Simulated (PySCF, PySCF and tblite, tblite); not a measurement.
# C6H10F2: a path driven as ring inversion, and NMR exchange, part 3 of 3

PySCF and tblite. Atoms count from 0.

## Step 16: Single-point energy, saddle of leg 1: PBE0/pcSseg-1

The job: settings as JSON, then the geometry in Å.

```
{"job": {"kind": "sp", "xc": "PBE0", "basis": "pcSseg-1", "pop": false}, "charge": 0, "multiplicity": 1}
F      1.641976     2.191663     0.176419
C      0.761112     1.182527    -0.149202
C     -0.405544     1.127570     0.821260
C     -1.494471     0.261187     0.199238
C     -0.986898    -1.065561    -0.407659
C      0.536911    -1.328411    -0.438587
C      1.478003    -0.161805    -0.114684
F      1.989514    -0.347838     1.158713
H      0.422120     1.396336    -1.171422
H     -0.058122     0.712294     1.768359
H     -0.783676     2.133214     1.008079
H     -1.978093     0.843024    -0.588480
H     -2.252610     0.051773     0.954147
H     -1.355860    -1.122780    -1.432584
H     -1.447880    -1.893613     0.131101
H      0.780961    -2.110619     0.282388
H      0.797369    -1.714511    -1.424367
H      2.355187    -0.154451    -0.772718
```

The program printed:

```text
coarse grid: 14888 points
cycle   1  E = -433.6766149698  dE =  9.337e-01  |g| = 6.687e-01  |ddm| = 3.624e+00
cycle   2  E = -433.6186195978  dE =  5.800e-02  |g| = 9.374e-01  |ddm| = 1.173e+00
cycle   3  E = -433.7559075785  dE = -1.373e-01  |g| = 7.662e-02  |ddm| = 7.048e-01
cycle   4  E = -433.7568028828  dE = -8.953e-04  |g| = 3.937e-02  |ddm| = 8.134e-02
cycle   5  E = -433.7571540679  dE = -3.512e-04  |g| = 5.037e-03  |ddm| = 3.775e-02
cycle   6  E = -433.7571592048  dE = -5.137e-06  |g| = 1.472e-03  |ddm| = 5.923e-03
final grid: 144176 points
cycle   7  E = -433.8198367966  dE = -5.253e-05  |g| = 9.719e-03  |ddm| = 3.157e-02
cycle   8  E = -433.8198188494  dE =  1.795e-05  |g| = 1.381e-02  |ddm| = 1.933e-02
cycle   9  E = -433.8198586059  dE = -3.976e-05  |g| = 1.186e-03  |ddm| = 1.125e-02
cycle  10  E = -433.8198588281  dE = -2.223e-07  |g| = 3.303e-04  |ddm| = 1.174e-03
cycle  11  E = -433.8198588458  dE = -1.768e-08  |g| = 5.783e-05  |ddm| = 2.645e-04
cycle  12  E = -433.8198588464  dE = -6.376e-10  |g| = 2.238e-05  |ddm| = 6.805e-05
converged SCF energy = -433.8198588464
```

Run time: 13 s. Hardware: 1 thread of Intel Xeon Platinum 8488C, shared host; peak memory 0.63 GiB.

This run: HOMO -8.56 eV, LUMO 0.91 eV; dipole 3.11 D.

**Single-point energy, minimum 1: PBE0/pcSseg-1**

The job: settings as JSON, then the geometry in Å.

```
{"job": {"kind": "sp", "xc": "PBE0", "basis": "pcSseg-1", "pop": false}, "charge": 0, "multiplicity": 1}
F      1.632087     2.147809     0.130313
C      0.739106     1.151010    -0.194287
C     -0.406822     1.109649     0.805711
C     -1.499018     0.156385     0.300415
C     -0.931247    -0.917155    -0.637004
C      0.458394    -1.360743    -0.190567
C      1.464560    -0.201985    -0.213006
F      2.260801    -0.292964     0.911578
H      0.379307     1.394983    -1.201847
H     -0.004188     0.771977     1.762109
H     -0.802059     2.115699     0.948076
H     -2.268489     0.718396    -0.230858
H     -1.976083    -0.320143     1.157492
H     -0.875908    -0.535967    -1.658515
H     -1.598019    -1.780256    -0.649226
H      0.405011    -1.728601     0.835986
H      0.815698    -2.177704    -0.817893
H      2.154180    -0.253264    -1.064045
```

The program printed:

```text
coarse grid: 14888 points
cycle   1  E = -433.6803936831  dE =  9.479e-01  |g| = 6.678e-01  |ddm| = 3.660e+00
cycle   2  E = -433.6240920646  dE =  5.630e-02  |g| = 9.315e-01  |ddm| = 1.153e+00
cycle   3  E = -433.7597793851  dE = -1.357e-01  |g| = 7.746e-02  |ddm| = 6.831e-01
cycle   4  E = -433.7606844061  dE = -9.050e-04  |g| = 4.033e-02  |ddm| = 8.110e-02
cycle   5  E = -433.7610531245  dE = -3.687e-04  |g| = 4.938e-03  |ddm| = 3.739e-02
cycle   6  E = -433.7610580940  dE = -4.969e-06  |g| = 1.416e-03  |ddm| = 5.969e-03
final grid: 144176 points
cycle   7  E = -433.8248386950  dE = -6.213e-05  |g| = 9.381e-03  |ddm| = 3.671e-02
cycle   8  E = -433.8248218874  dE =  1.681e-05  |g| = 1.333e-02  |ddm| = 1.798e-02
cycle   9  E = -433.8248591726  dE = -3.729e-05  |g| = 1.193e-03  |ddm| = 1.036e-02
cycle  10  E = -433.8248593916  dE = -2.189e-07  |g| = 3.582e-04  |ddm| = 1.180e-03
cycle  11  E = -433.8248594121  dE = -2.057e-08  |g| = 5.991e-05  |ddm| = 2.737e-04
cycle  12  E = -433.8248594128  dE = -6.929e-10  |g| = 2.049e-05  |ddm| = 6.685e-05
converged SCF energy = -433.8248594128
```

Run time: 14 s. Hardware: 1 thread of Intel Xeon Platinum 8488C, shared host; peak memory 0.66 GiB.

In short: HOMO -8.57 eV, LUMO 1.06 eV; dipole 3.29 D.

## Step 17: Single-point energy, minimum 2: PBE0/pcSseg-1

The job: settings as JSON, then the geometry in Å.

```
{"job": {"kind": "sp", "xc": "PBE0", "basis": "pcSseg-1", "pop": false}, "charge": 0, "multiplicity": 1}
F      1.770684     2.044118     0.155053
C      0.841443     1.093544    -0.215682
C     -0.479182     1.339002     0.514367
C     -1.301721     0.047090     0.602074
C     -1.011672    -0.857098    -0.593184
C      0.437115    -1.357543    -0.533106
C      1.375549    -0.308290     0.070202
F      1.461929    -0.502534     1.436103
H      0.735169     1.199995    -1.302853
H     -0.246656     1.704368     1.515343
H     -1.034604     2.118489    -0.008910
H     -2.363348     0.291776     0.643052
H     -1.047850    -0.491382     1.515983
H     -1.182017    -0.301554    -1.517650
H     -1.690210    -1.710746    -0.592224
H      0.499035    -2.245572     0.098017
H      0.786760    -1.627580    -1.529611
H      2.402083    -0.411091    -0.301667
```

The program printed:

```text
coarse grid: 14888 points
cycle   1  E = -433.6828481287  dE =  9.483e-01  |g| = 6.717e-01  |ddm| = 3.657e+00
cycle   2  E = -433.6235570157  dE =  5.929e-02  |g| = 9.422e-01  |ddm| = 1.164e+00
cycle   3  E = -433.7632994206  dE = -1.397e-01  |g| = 7.547e-02  |ddm| = 6.978e-01
cycle   4  E = -433.7641428799  dE = -8.435e-04  |g| = 3.987e-02  |ddm| = 7.916e-02
cycle   5  E = -433.7644994143  dE = -3.565e-04  |g| = 5.026e-03  |ddm| = 3.633e-02
cycle   6  E = -433.7645044448  dE = -5.031e-06  |g| = 1.404e-03  |ddm| = 5.723e-03
final grid: 144176 points
cycle   7  E = -433.8282450174  dE = -6.655e-05  |g| = 9.530e-03  |ddm| = 4.153e-02
cycle   8  E = -433.8282283295  dE =  1.669e-05  |g| = 1.338e-02  |ddm| = 1.856e-02
cycle   9  E = -433.8282664012  dE = -3.807e-05  |g| = 1.206e-03  |ddm| = 1.055e-02
cycle  10  E = -433.8282666188  dE = -2.175e-07  |g| = 3.767e-04  |ddm| = 1.219e-03
cycle  11  E = -433.8282666413  dE = -2.254e-08  |g| = 6.126e-05  |ddm| = 2.976e-04
cycle  12  E = -433.8282666420  dE = -7.317e-10  |g| = 2.029e-05  |ddm| = 6.932e-05
converged SCF energy = -433.8282666420
```

Wall time 13 s (1 thread of Intel Xeon Platinum 8488C, shared host); peak memory 0.63 GiB.

In short: HOMO -8.53 eV, LUMO 1.08 eV; dipole 2.86 D.

**Single-point energy, saddle of leg 3: PBE0/pcSseg-1**

The job: settings as JSON, then the geometry in Å.

```
{"job": {"kind": "sp", "xc": "PBE0", "basis": "pcSseg-1", "pop": false}, "charge": 0, "multiplicity": 1}
F      1.205061     1.092106     1.675788
C      1.032015     1.009987     0.313044
C     -0.411782     1.370487    -0.022576
C     -1.372101     0.305068     0.503522
C     -0.999655    -1.109500     0.021280
C      0.243794    -1.112768    -0.866449
C      1.407548    -0.414934    -0.169457
F      1.799788    -1.174803     0.908718
H      1.724446     1.748153    -0.114008
H     -0.642246     2.331154     0.441152
H     -0.504034     1.486109    -1.102742
H     -2.385563     0.560613     0.191842
H     -1.345072     0.336533     1.593325
H     -1.827422    -1.555220    -0.531650
H     -0.799027    -1.746330     0.883586
H      0.538257    -2.141923    -1.078954
H      0.051829    -0.613437    -1.816425
H      2.284166    -0.371294    -0.829997
```

The program printed:

```text
coarse grid: 14888 points
cycle   1  E = -433.6736236107  dE =  9.505e-01  |g| = 6.786e-01  |ddm| = 3.665e+00
cycle   2  E = -433.6071702461  dE =  6.645e-02  |g| = 9.652e-01  |ddm| = 1.229e+00
cycle   3  E = -433.7572987659  dE = -1.501e-01  |g| = 7.576e-02  |ddm| = 7.476e-01
cycle   4  E = -433.7581337240  dE = -8.350e-04  |g| = 3.986e-02  |ddm| = 7.846e-02
cycle   5  E = -433.7584878291  dE = -3.541e-04  |g| = 5.654e-03  |ddm| = 3.656e-02
cycle   6  E = -433.7584944650  dE = -6.636e-06  |g| = 8.635e-04  |ddm| = 5.997e-03
final grid: 144176 points
cycle   7  E = -433.8217704367  dE = -5.345e-05  |g| = 9.649e-03  |ddm| = 3.245e-02
cycle   8  E = -433.8217528470  dE =  1.759e-05  |g| = 1.368e-02  |ddm| = 1.817e-02
cycle   9  E = -433.8217919663  dE = -3.912e-05  |g| = 1.082e-03  |ddm| = 1.026e-02
cycle  10  E = -433.8217921491  dE = -1.827e-07  |g| = 3.668e-04  |ddm| = 1.105e-03
cycle  11  E = -433.8217921713  dE = -2.221e-08  |g| = 5.072e-05  |ddm| = 2.929e-04
cycle  12  E = -433.8217921718  dE = -5.233e-10  |g| = 1.300e-05  |ddm| = 5.802e-05
converged SCF energy = -433.8217921718
```

It took 13 s on 1 thread of Intel Xeon Platinum 8488C, shared host; peak memory 0.63 GiB.

In short: HOMO -8.49 eV, LUMO 0.98 eV; dipole 3.15 D.

## Step 18: Single-point energy, minimum 3: PBE0/pcSseg-1

The job: settings as JSON, then the geometry in Å.

```
{"job": {"kind": "sp", "xc": "PBE0", "basis": "pcSseg-1", "pop": false}, "charge": 0, "multiplicity": 1}
F      0.946698     0.477287     1.808232
C      1.014447     0.852913     0.484972
C     -0.331494     1.416422     0.043189
C     -1.461527     0.395822     0.258833
C     -0.941380    -1.045347     0.247039
C      0.175444    -1.202446    -0.778363
C      1.390104    -0.351804    -0.396567
F      2.319718    -1.124704     0.266128
H      1.806018     1.612281     0.440879
H     -0.539708     2.329399     0.601413
H     -0.242663     1.679197    -1.011883
H     -2.208769     0.527728    -0.525399
H     -1.948517     0.585880     1.215366
H     -1.758337    -1.729765     0.015730
H     -0.554028    -1.309853     1.231287
H      0.496565    -2.243060    -0.838340
H     -0.180940    -0.898763    -1.764093
H      1.905006     0.016623    -1.294298
```

The program printed:

```text
coarse grid: 14888 points
cycle   1  E = -433.6789120840  dE =  9.501e-01  |g| = 6.758e-01  |ddm| = 3.646e+00
cycle   2  E = -433.6145385367  dE =  6.437e-02  |g| = 9.574e-01  |ddm| = 1.166e+00
cycle   3  E = -433.7615808957  dE = -1.470e-01  |g| = 7.506e-02  |ddm| = 7.022e-01
cycle   4  E = -433.7623953242  dE = -8.144e-04  |g| = 3.985e-02  |ddm| = 7.767e-02
cycle   5  E = -433.7627492967  dE = -3.540e-04  |g| = 5.502e-03  |ddm| = 3.670e-02
cycle   6  E = -433.7627554934  dE = -6.197e-06  |g| = 1.053e-03  |ddm| = 5.982e-03
final grid: 144176 points
cycle   7  E = -433.8259139408  dE = -5.959e-05  |g| = 1.002e-02  |ddm| = 3.751e-02
cycle   8  E = -433.8258953223  dE =  1.862e-05  |g| = 1.408e-02  |ddm| = 1.918e-02
cycle   9  E = -433.8259374806  dE = -4.216e-05  |g| = 1.158e-03  |ddm| = 1.090e-02
cycle  10  E = -433.8259376844  dE = -2.038e-07  |g| = 3.738e-04  |ddm| = 1.120e-03
cycle  11  E = -433.8259377070  dE = -2.258e-08  |g| = 5.547e-05  |ddm| = 2.932e-04
cycle  12  E = -433.8259377076  dE = -6.146e-10  |g| = 1.777e-05  |ddm| = 6.959e-05
converged SCF energy = -433.8259377076
```

Run time: 13 s. Hardware: 1 thread of Intel Xeon Platinum 8488C, shared host; peak memory 0.63 GiB.

Key values: HOMO -8.51 eV, LUMO 0.98 eV; dipole 3.02 D.

## Step 19: Barriers, rates and exchange

The job: settings as JSON, then the geometry in Å.

```
{"job": {"smiles": "F[C@@H]1CCCC[C@@H]1F", "charge": 0, "mult": 1, "motion": "ring", "what": "6-membered ring", "atoms": [1, 2, 3, 4, 5, 6], "ring": [1, 2, 3, 4, 5, 6], "study": "path", "level": {"kind": "nmr", "xc": "PBE0", "basis": "pcSseg-1"}, "fields": [60, 250, 300], "first": 3, "seed": 592, "kind": "path"}, "charge": 0, "multiplicity": 1}
F      1.727514     2.041697     0.563279
C      0.837056     1.168423    -0.026795
C     -0.491647     1.179657     0.715555
C     -1.466208     0.236716     0.014793
C     -0.894504    -1.177746    -0.037594
C      0.458743    -1.196086    -0.747919
C      1.430338    -0.241564    -0.059006
F      1.653488    -0.682639     1.229746
H      0.715329     1.520909    -1.060326
H     -0.318150     0.851185     1.741885
H     -0.882554     2.197800     0.742140
H     -1.653208     0.595192    -1.000714
H     -2.416743     0.231454     0.549621
H     -1.586640    -1.843267    -0.555514
H     -0.762611    -1.551200     0.979424
H      0.877698    -2.203161    -0.726350
H      0.348926    -0.889569    -1.789293
H      2.414413    -0.231485    -0.544590
```

The program printed:

```text
stationary points (kcal/mol above the start)
  n  kind          group   xTB      DFT    lowest mode
  0  minimum      C1       0.00     0.00     123.3
  1  saddle       C1       9.74    11.36    -205.7
  2  intermediate C1       5.49     8.08      52.0
  3  intermediate C1       4.08     5.89     113.4
  4  saddle       Cs       8.12    10.01     -70.6
  5  intermediate C1       6.22     7.36      61.7
  6  saddle       C1       9.74    11.36    -205.8
  7  minimum      C1       0.00     0.00     123.1

GFN2-xTB energies: T/K, barrier G, reaction G (kcal/mol), k forward, k back (1/s)
 150.00     9.68    -0.00     0.0121      0.012
 200.00     9.71    -0.00       50.4       49.9
 250.00     9.76    -0.00   7.41e+03   7.34e+03
 298.15     9.83    -0.00   1.84e+05   1.82e+05
 350.00     9.93    -0.01   2.14e+06   2.13e+06
 400.00    10.04    -0.01   1.24e+07   1.23e+07
 500.00    10.32    -0.01   1.42e+08   1.41e+08

PBE0/pcSseg-1 + D3(BJ) energies: T/K, barrier G, reaction G (kcal/mol), k forward, k back (1/s)
 150.00    11.31    -0.00   5.25e-05   5.18e-05
 200.00    11.34    -0.00      0.844      0.835
 250.00    11.39    -0.00        278        276
 298.15    11.46    -0.00   1.16e+04   1.15e+04
 350.00    11.56    -0.01   2.02e+05   2.01e+05
 400.00    11.67    -0.01   1.56e+06   1.55e+06
 500.00    11.94    -0.01   2.68e+07   2.66e+07
```

Barriers by level (kcal/mol; entropies in cal/(mol K)). Zero-point and thermal terms come from xTB in every row. ΔG‡ leaves symmetry out; the rate counts one path and all 3 saddles; effective ΔG‡, where given, is the barrier that would give that rate by Eyring's equation alone:

| level | ΔE‡ | with zero-point | ΔH‡ | ΔS‡ | ΔG‡ (298 K) | ΔE of reaction | k at 298 K (1/s) | effective ΔG‡ |
| --- | --- | --- | --- | --- | --- | --- | --- | --- |
| GFN2-xTB | 9.74 | 9.74 | 9.50 | -1.1 | 9.83 | 0.00 | 1.8e+05 | 10.27 |
| PBE0/pcSseg-1 + D3(BJ) | 11.36 | 11.36 | 11.12 | -1.1 | 11.46 | 0.00 | 1.2e+04 | 11.91 |

Sites that the driver pairs across this motion, and where their lines would merge (no couplings; faster rotations or exchange between molecules can average them sooner):

| nucleus | sites: shielding (ppm) | proton frequency (MHz) | spread (Hz) | coalescence (K) | lines at 298 K |
| --- | --- | --- | --- | --- | --- |
| 19F | F0: 380.1; F7: 404.7 | 300 | 6949 | 303 | 2 |
| 13C | C3: 159.3; C4: 164.1 | 300 | 362 | 262 | 1 |
| 13C | C2: 156.6; C5: 152.8 | 300 | 284 | 259 | 1 |
| 1H | H10: 29.76; H16: 30.54 | 300 | 234 | 257 | 1 |
| 1H | H8: 27.29; H17: 26.53 | 300 | 229 | 257 | 1 |
| 1H | H11: 30.56; H13: 30.29 | 300 | 81 | 245 | 1 |
| 1H | H12: 29.88; H14: 30.00 | 300 | 38 | 238 | 1 |
| 1H | H9: 29.52; H15: 29.56 | 300 | 12 | 226 | 1 |

## Step 20: Results

What follows sums up all 3 parts.

| quantity | value |
| --- | --- |
| barrier (PBE0/pcSseg-1 + D3(BJ)) | ΔE‡ 11.4, ΔG‡(298 K) 11.5 kcal/mol |
| barrier (GFN2-xTB) | ΔE‡ 9.7 kcal/mol |
| rate at 298 K | 1.2e+04 s⁻¹ |
| end of the path | the start, renumbered or mirrored |
| coalescence of 19F F0 | 303 K at 300 MHz |

The barrier is 11.4 kcal/mol at the DFT level (xTB: 9.7); with thermal terms and the count of paths the DFT value gives a rate of 1.2e+04 s⁻¹ at 298 K. An error of 1.4 kcal/mol changes that rate tenfold. The 19F lines of F0 and its partners, 6949 Hz apart at 300 MHz, merge at 303 K, so by this path alone the exchange at 298 K is intermediate, with broad lines, for them; other paths were not followed. It was not proven that each saddle links the two ends. Low legs of the path were not refined.
